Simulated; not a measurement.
# Sm2Sb: the cost of one run

Method: DFT PBE, scalar-relativistic, plane waves, PAW; 4f electrons in the core of a trivalent norm-conserving potential.

1 further run of the same task is left out (it didn't finish).

**1. Starting point**

Symmetry: Fm-3m, No. 225, cubic system. Conventional cell: a = 6.856 Å, b = 6.856 Å, c = 6.856 Å, α = 90.00°, β = 90.00°, γ = 90.00°. Around Sm (site symmetry -43m) lie 4 Sb at 2.97 Å. Around Sb (site symmetry m-3m) lie 8 Sm at 2.97 Å.

Coordinates:

```
CELL_PARAMETERS angstrom
0.00000 3.42810 3.42810
3.42810 0.00000 3.42810
3.42810 3.42810 0.00000
ATOMIC_POSITIONS crystal
Sm 0.25000 0.25000 0.25000
Sm 0.75000 0.75000 0.75000
Sb 0.00000 0.00000 0.00000
```

A structure generator made this guess: species swapped into a database cell of CoSi2 (Fm-3m, No. 225), with Sb on the Co sites and Sm on the Si sites. Lengths come from tabulated atomic sizes and are only a guess.

**2. The guess as it stands, on a coarse mesh**

File input.yaml:

```yaml
crystal:
  lattice:
    - [0.0, 3.4280978, 3.4280978]
    - [3.4280978, 0.0, 3.4280978]
    - [3.4280978, 3.4280978, 0.0]
  atoms:
    - { symbol: Sm, position: [0.25, 0.25, 0.25] }
    - { symbol: Sm, position: [0.75, 0.75, 0.75] }
    - { symbol: Sb, position: [0.0, 0.0, 0.0] }
basis:
  ecutwfc: 690
kpoints:
  mp_grid: { grid: [4, 4, 4] }
hamiltonian:
  xc: pbe
  pseudopotentials:
    kind: paw
    paw: { Sm: "pseudopotentials/pbe/nc/lanthanide_3plus/Sm.nc.paw" }
scf:
  occupations: { method: gaussian, width: 0.1 }
  lower_state_search: "off"
output:
  forces: true
  stress: true
  eigenvalues: true
```

Started as:

```bash
$ dft run input.yaml --threads 1 --pin off --max-ram 2560MiB --backend cpu --events-out ev --progress --plain --runs-dir out
```

Q: Estimate wall time and peak memory on 1 thread of Arm Neoverse V1, shared host.

About 2.1 s, with a peak of 0.35 GiB.
